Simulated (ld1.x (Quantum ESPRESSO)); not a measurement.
# Pseudopotential generation for technetium: PAW, LDA (PW92), part 2 of 2

Aim: build the potential from the settings below, then test how well it stands in for the atom: other configurations, scattering, ghost states and the plane-wave cutoff that it needs.

ld1.x (Quantum ESPRESSO) 7.5; LDA (PW92), scalar-relativistic. Earlier steps stand in the parts before.

**3. Transferability test**

Tc.test.in reads:

```
 &input
   title='Tc', zed=43., rel=1, dft='PW', iswitch=2,
   config='[Kr] 4d5 5s1.5 5p0'
 /
 &test
   file_pseudo='Tc.UPF', nconf=10,
   configts(1)='4s2 4p6 4d5 5s1.5 5p0',
   configts(2)='4s2 4p6 4d5 5s2 5p0',
   configts(3)='4s2 4p6 4d5 5s1 5p0',
   configts(4)='4s2 4p6 4d5 5s0 5p0',
   configts(5)='4s2 4p6 4d5 5s0 5p1',
   configts(6)='4s2 4p6 4d5 5s0 5p2',
   configts(7)='4s2 4p6 4d6 5s0 5p0',
   configts(8)='4s2 4p6 4d4 5s2 5p0',
   configts(9)='4s2 4p6 4d5 5s1.5 5p0', lsdts(9)=1,
   configts(10)='4s2 4p6 4d5 5s2 5p0', lsdts(10)=1
 /
```

The run is started by

```sh
$ ld1.x < Tc.test.in > Tc.test.out
```

Tc.test.out, the pseudopotential blocks:

```text
     ---------------------- Testing the pseudopotential ----------------------

     Tc
     scalar relativistic calculation

     atomic number is 43.00   valence charge is 15.00
     dft =SLA  PW   NOGX NOGC   lsd =0 sic =0 latt =0  beta=0.20 tr2=1.0E-14
     mesh =1231 r(mesh) = 100.86670 xmin = -7.00 dx = 0.01250

     n l     nl             e AE (Ry)        e PS (Ry)    De AE-PS (Ry)
     1 0     4S   1( 2.00)       -5.66367       -5.66363       -0.00004
     2 1     4P   1( 6.00)       -3.60681       -3.60677       -0.00004
     3 2     4D   1( 5.00)       -0.76602       -0.76599       -0.00002
     2 0     5S   1( 1.50)       -0.61692       -0.61692        0.00000
     3 1     5P   1( 0.00)       -0.30749       -0.30748       -0.00001

     eps = 5.7E-15  iter =  6

     Etot =   -8562.266644 Ry,   -4281.133322 Ha, -116495.572393 eV
     Etotps =  -386.445637 Ry,    -193.222818 Ha,   -5257.860744 eV

     Ekin =     226.630369 Ry,     113.315184 Ha,    3083.463247 eV
     Encl =    -494.522377 Ry,    -247.261188 Ha,   -6728.319697 eV
     Ehrt =     128.906262 Ry,      64.453131 Ha,    1753.859041 eV
     Ecxc =    -247.459891 Ry,    -123.729945 Ha,   -3366.863335 eV
     (Ecc =     -64.178151 Ry,     -32.089076 Ha,    -873.188231 eV)

     ---------------------- End of pseudopotential test ----------------------

     ---------------------- Testing the pseudopotential ----------------------

     Tc
     [...]
     n l     nl             e AE (Ry)        e PS (Ry)    De AE-PS (Ry)
     1 0     4S   1( 2.00)       -5.39415       -5.39429        0.00014
     2 1     4P   1( 6.00)       -3.33689       -3.33654       -0.00036
     3 2     4D   1( 5.00)       -0.50065       -0.50019       -0.00047
     2 0     5S   1( 2.00)       -0.38654       -0.38678        0.00024
     3 1     5P   1( 0.00)       -0.11179       -0.11167       -0.00012

     eps = 3.4E-15  iter = 20

     Etot =   -8562.516803 Ry,   -4281.258401 Ha, -116498.975978 eV
     Etotps =  -386.695906 Ry,    -193.347953 Ha,   -5261.265823 eV
     dEtot_ae =      -0.250159 Ry
     dEtot_ps =      -0.250269 Ry,   Delta E=       0.000110 Ry

     [...]
     ---------------------- End of pseudopotential test ----------------------

     ---------------------- Testing the pseudopotential ----------------------

     Tc
     [...]
     n l     nl             e AE (Ry)        e PS (Ry)    De AE-PS (Ry)
     1 0     4S   1( 2.00)       -5.95547       -5.95491       -0.00056
     2 1     4P   1( 6.00)       -3.89878       -3.89889        0.00011
     3 2     4D   1( 5.00)       -1.05151       -1.05182        0.00031
     2 0     5S   1( 1.00)       -0.86132       -0.86078       -0.00055
     3 1     5P   1( 0.00)       -0.52037       -0.52056        0.00020

     eps = 4.1E-15  iter = 10

     Etot =   -8561.897650 Ry,   -4280.948825 Ha, -116490.551970 eV
     Etotps =  -386.076705 Ry,    -193.038352 Ha,   -5252.841169 eV
     dEtot_ae =       0.368994 Ry
     dEtot_ps =       0.368932 Ry,   Delta E=       0.000062 Ry

     [...]
     ---------------------- End of pseudopotential test ----------------------

     ---------------------- Testing the pseudopotential ----------------------

     Tc
     [...]
     n l     nl             e AE (Ry)        e PS (Ry)    De AE-PS (Ry)
     1 0     4S   1( 2.00)       -6.59475       -6.59151       -0.00323
     2 1     4P   1( 6.00)       -4.53758       -4.53696       -0.00061
     3 2     4D   1( 5.00)       -1.67115       -1.67132        0.00017
     2 0     5S   1( 0.00)       -1.37600       -1.37306       -0.00295
     3 1     5P   1( 0.00)       -0.97279       -0.97439        0.00160

     eps = 3.3E-15  iter = 12

     Etot =   -8560.780845 Ry,   -4280.390422 Ha, -116475.357067 eV
     Etotps =  -384.961308 Ry,    -192.480654 Ha,   -5237.665420 eV
     dEtot_ae =       1.485799 Ry
     dEtot_ps =       1.484329 Ry,   Delta E=       0.001470 Ry

     [...]
     ---------------------- End of pseudopotential test ----------------------

     ---------------------- Testing the pseudopotential ----------------------

     Tc
     [...]
     n l     nl             e AE (Ry)        e PS (Ry)    De AE-PS (Ry)
     1 0     4S   1( 2.00)       -6.04959       -6.04323       -0.00636  !
     2 1     4P   1( 6.00)       -3.99243       -3.98944       -0.00299
     3 2     4D   1( 5.00)       -1.13727       -1.13588       -0.00139
     2 0     5S   1( 0.00)       -0.91930       -0.91550       -0.00380
     3 1     5P   1( 1.00)       -0.57140       -0.57146        0.00006

     eps = 6.1E-15  iter = 16

     Etot =   -8561.553665 Ry,   -4280.776832 Ha, -116485.871815 eV
     Etotps =  -385.734855 Ry,    -192.867428 Ha,   -5248.190066 eV
     dEtot_ae =       0.712979 Ry
     dEtot_ps =       0.710782 Ry,   Delta E=       0.002198 Ry

     [...]
     ---------------------- End of pseudopotential test ----------------------

     ---------------------- Testing the pseudopotential ----------------------

     Tc
     [...]
     n l     nl             e AE (Ry)        e PS (Ry)    De AE-PS (Ry)
     1 0     4S   1( 2.00)       -5.59651       -5.59001       -0.00650  !
     2 1     4P   1( 6.00)       -3.53908       -3.53600       -0.00308
     3 2     4D   1( 5.00)       -0.68863       -0.68723       -0.00140
     2 0     5S   1( 0.00)       -0.51177       -0.50836       -0.00342
     3 1     5P   1( 2.00)       -0.20614       -0.20601       -0.00014

     eps = 4.8E-15  iter = 17

     Etot =   -8561.936841 Ry,   -4280.968420 Ha, -116491.085197 eV
     Etotps =  -386.118018 Ry,    -193.059009 Ha,   -5253.403262 eV
     dEtot_ae =       0.329803 Ry
     dEtot_ps =       0.327619 Ry,   Delta E=       0.002184 Ry

     [...]
     ---------------------- End of pseudopotential test ----------------------

     ---------------------- Testing the pseudopotential ----------------------

     Tc
     [...]
     n l     nl             e AE (Ry)        e PS (Ry)    De AE-PS (Ry)
     1 0     4S   1( 2.00)       -5.70130       -5.69847       -0.00283
     2 1     4P   1( 6.00)       -3.65641       -3.65623       -0.00018
     3 2     4D   1( 6.00)       -0.86289       -0.86333        0.00044
     2 0     5S   1( 0.00)       -0.77192       -0.76974       -0.00217
     3 1     5P   1( 0.00)       -0.45427       -0.45429        0.00001

     eps = 4.2E-15  iter = 20

     Etot =   -8562.036534 Ry,   -4281.018267 Ha, -116492.441587 eV
     Etotps =  -386.217342 Ry,    -193.108671 Ha,   -5254.754639 eV
     dEtot_ae =       0.230110 Ry
     dEtot_ps =       0.228294 Ry,   Delta E=       0.001815 Ry

     [...]
     ---------------------- End of pseudopotential test ----------------------

     ---------------------- Testing the pseudopotential ----------------------

     Tc
     [...]
     n l     nl             e AE (Ry)        e PS (Ry)    De AE-PS (Ry)
     1 0     4S   1( 2.00)       -6.23439       -6.23498        0.00059
     2 1     4P   1( 6.00)       -4.16349       -4.16187       -0.00162
     3 2     4D   1( 4.00)       -1.25881       -1.25652       -0.00230
     2 0     5S   1( 2.00)       -0.94974       -0.95167        0.00193
     3 1     5P   1( 0.00)       -0.58105       -0.58026       -0.00080

     eps = 8.7E-15  iter = 23

     Etot =   -8561.649385 Ry,   -4280.824693 Ha, -116487.174160 eV
     Etotps =  -385.829846 Ry,    -192.914923 Ha,   -5249.482481 eV
     dEtot_ae =       0.617259 Ry
     dEtot_ps =       0.615791 Ry,   Delta E=       0.001468 Ry

     [...]
     ---------------------- End of pseudopotential test ----------------------

     ---------------------- Testing the pseudopotential ----------------------

     Tc
     [...]
     n l     nl             e AE (Ry)        e PS (Ry)    De AE-PS (Ry)
     1 0     4S   1( 1.00)       -5.73195       -5.73180       -0.00015
     2 1     4P   1( 3.00)       -3.68176       -3.68154       -0.00022
     3 2     4D   1( 5.00)       -0.84450       -0.84434       -0.00016
     2 0     5S   1( 1.00)       -0.66051       -0.66051        0.00000
     3 1     5P   1( 0.00)       -0.33307       -0.33305       -0.00002
     1 0     4S   2( 1.00)       -5.51186       -5.51192        0.00006
     2 1     4P   2( 3.00)       -3.44786       -3.44776       -0.00011
     3 2     4D   2( 0.00)       -0.61202       -0.61203        0.00001
     2 0     5S   2( 0.50)       -0.53707       -0.53725        0.00018
     3 1     5P   2( 0.00)       -0.26374       -0.26371       -0.00003

     eps = 1.6E-15  iter = 26

     Etot =   -8562.569074 Ry,   -4281.284537 Ha, -116499.687160 eV
     Etotps =  -386.747887 Ry,    -193.373943 Ha,   -5261.973062 eV
     dEtot_ae =      -0.302430 Ry
     dEtot_ps =      -0.302250 Ry,   Delta E=      -0.000180 Ry

     [...]
     ---------------------- End of pseudopotential test ----------------------

     ---------------------- Testing the pseudopotential ----------------------

     Tc
     [...]
     n l     nl             e AE (Ry)        e PS (Ry)    De AE-PS (Ry)
     1 0     4S   1( 1.00)       -5.46326       -5.46311       -0.00014
     2 1     4P   1( 3.00)       -3.41271       -3.41219       -0.00052
     3 2     4D   1( 5.00)       -0.57799       -0.57746       -0.00053
     2 0     5S   1( 1.00)       -0.42232       -0.42247        0.00015
     3 1     5P   1( 0.00)       -0.12842       -0.12832       -0.00010
     1 0     4S   2( 1.00)       -5.24759       -5.24765        0.00006
     2 1     4P   2( 3.00)       -3.18427       -3.18381       -0.00047
     3 2     4D   2( 0.00)       -0.36101       -0.36064       -0.00037
     2 0     5S   2( 1.00)       -0.33270       -0.33294        0.00024
     3 1     5P   2( 0.00)       -0.09212       -0.09201       -0.00012

     eps = 9.2E-15  iter = 17

     Etot =   -8562.786157 Ry,   -4281.393078 Ha, -116502.640727 eV
     Etotps =  -386.965112 Ry,    -193.482556 Ha,   -5264.928570 eV
     dEtot_ae =      -0.519513 Ry
     dEtot_ps =      -0.519476 Ry,   Delta E=      -0.000037 Ry

     [...]
     ---------------------- End of pseudopotential test ----------------------
```

The tests as a table, with energies relative to 4s2 4p6 4d5 5s1.5 5p0. Spin-polarised rows fill open shells by Hund's rule and count from the unpolarised reference.

| valence configuration | charge | ΔE all-electron (eV) | error AE − PS (meV) |
| --- | --- | --- | --- |
| 4s2 4p6 4d5 5s2 5p0 | 0 | -3.404 | +1.5 |
| 4s2 4p6 4d5 5s1 5p0 | +1 | 5.020 | +0.8 |
| 4s2 4p6 4d5 5s0 5p0 | +2 | 20.215 | +20 |
| 4s2 4p6 4d5 5s0 5p1 | +1 | 9.701 | +30 |
| 4s2 4p6 4d5 5s0 5p2 | 0 | 4.487 | +30 |
| 4s2 4p6 4d6 5s0 5p0 | +1 | 3.131 | +25 |
| 4s2 4p6 4d4 5s2 5p0 | +1 | 8.398 | +20 |
| 4s2 4p6 4d5 5s1.5 5p0 (spin-polarised) | +0.5 | -4.115 | -2.4 |
| 4s2 4p6 4d5 5s2 5p0 (spin-polarised) | 0 | -7.068 | -0.5 |

**4. Logarithmic derivatives**

Taken from the files of the generation run. The phase is arctan(r·u′/u) with u = r·R, unwrapped, with energies in Ry. A pole is an energy at which the radial function vanishes at the test radius. The pseudo phase is shifted by a multiple of π to meet the all-electron one at the reference energy. Levels narrower than the energy grid can be missing from the poles. The last column is the largest difference on the grid between −1 and +1 Ry.

```tsv
channel	radius (bohr)	reference (Ry)	poles AE	poles PS	window around the reference with phases within 0.05 rad (Ry)	largest difference near zero (rad)
s	2.24	-0.62	-5.55, 4.33	-5.55, 4.54	the whole range	0.005
p	2.24	-0.31	-3.37	-3.37, 3.02	below 0.7	0.082
d	2.24	-0.77	0.05	0.05	the whole range	0.001
```

Phases (rad) along the scan:

```tsv
E (Ry)	p AE	p PS	s AE	s PS
-8.00	1.393	1.390	1.382	1.382
-7.52	1.385	1.382	1.370	1.370
-7.04	1.376	1.373	1.353	1.354
-6.56	1.364	1.361	1.324	1.325
-6.08	1.350	1.347	1.230	1.230
-5.60	1.331	1.327	-1.512	-1.511
-5.12	1.302	1.298	-1.722	-1.722
-4.64	1.250	1.245	-1.766	-1.766
-4.16	1.089	1.082	-1.795	-1.794
-3.68	-1.059	-1.060	-1.822	-1.822
-3.20	-1.642	-1.644	-1.853	-1.852
-2.72	-1.736	-1.739	-1.890	-1.889
-2.24	-1.788	-1.791	-1.939	-1.939
-1.76	-1.834	-1.836	-2.009	-2.009
-1.28	-1.883	-1.885	-2.118	-2.118
-0.80	-1.946	-1.947	-2.309	-2.309
-0.32	-2.036	-2.036	-2.686	-2.686
0.16	-2.181	-2.184	-3.349	-3.347
0.64	-2.448	-2.479	-3.946	-3.941
1.12	-2.971	-3.143	-4.258	-4.254
1.60	-3.664	-3.959	-4.421	-4.417
2.08	-4.108	-4.374	-4.518	-4.513
2.56	-4.332	-4.580	-4.582	-4.577
3.04	-4.457	-4.718	-4.629	-4.622
3.52	-4.536	-4.843	-4.665	-4.657
4.00	-4.590	-4.999	-4.694	-4.686
4.48	-4.631	-5.267	-4.720	-4.710
4.96	-4.663	-5.874	-4.743	-4.731
```

**5. Cutoff and ghost test in a Bessel basis**

A separate test, outside the generator: the pseudo-atom's Hamiltonian at the reference potential is diagonalised in spherical Bessel functions j_l(qr) that vanish at 20 bohr, with q² up to the cutoff.

All-electron valence levels (Ry): 4s -5.6637, 5s -0.6169, 4p -3.6068, 5p -0.3075, 4d -0.7660. The lowest levels of each channel (Ry) by cutoff; the last column sums, over occupied levels, occupation times the distance from the level at 400 Ry. A positive value at high cutoff is not a bound level.

```tsv
cutoff (Ry)	s #1	s #2	p #1	p #2	d #1	f #1	Σ f·Δε (mRy)
8	-5.6227	-0.5249	-3.3126	-0.2393	-0.4503	0.0314	3564.6
12	-5.6602	-0.5648	-3.5350	-0.2605	-0.6462	0.0314	1115.8
18	-5.6632	-0.6053	-3.5991	-0.2752	-0.7438	0.0314	176.5
25	-5.6635	-0.6161	-3.6061	-0.2924	-0.7625	0.0314	24.1
30	-5.6636	-0.6166	-3.6062	-0.3027	-0.7654	0.0314	7.8
40	-5.6637	-0.6169	-3.6067	-0.3072	-0.7658	0.0314	2.5
50	-5.6637	-0.6169	-3.6068	-0.3073	-0.7660	0.0314	0.8
60	-5.6637	-0.6170	-3.6068	-0.3075	-0.7661	0.0314	0.5
400	-5.6637	-0.6170	-3.6068	-0.3075	-0.7661	0.0314	0.0
```

The sum stays within 10 mRy from 30 Ry and within 1 mRy from 50 Ry. The sum leaves out empty levels, which can need more. Ghost test: no level below the all-electron spectrum of its channel (s, p, d, f tested).

**6. Outcome**

This closing draws on all 2 parts.

```
                                                quantity                             value
               cutoffs for 10 and 1 mRy, occupied levels                   30 Ry and 50 Ry
                                            bound ghosts                        none found
         largest test error (AE − PS), unpolarised tests  +30 meV, for 4s2 4p6 4d5 5s0 5p1
largest phase difference near zero energy, channels read                         0.082 rad
         lowest eigenvalue of the overlap (Bessel basis)                         0.005 (p)
```

The overlap operator is nearly singular (0.005). By total energies transferability is fair: the largest error is 30 meV on 9.7 eV, for 4s2 4p6 4d5 5s0 5p1. By its cutoff, 30 Ry for the looser tolerance, it is soft on the atom at that tolerance. It is free of bound ghosts as far as tested. Near zero energy the largest phase difference among the channels read is 0.08 rad, in the p channel. All of this concerns the isolated atom, not yet a solid.

Time and hardware: the run behind this took 2.7 s of wall time on one thread of Arm Neoverse V1. The machine was shared with other jobs, which can slow a run.
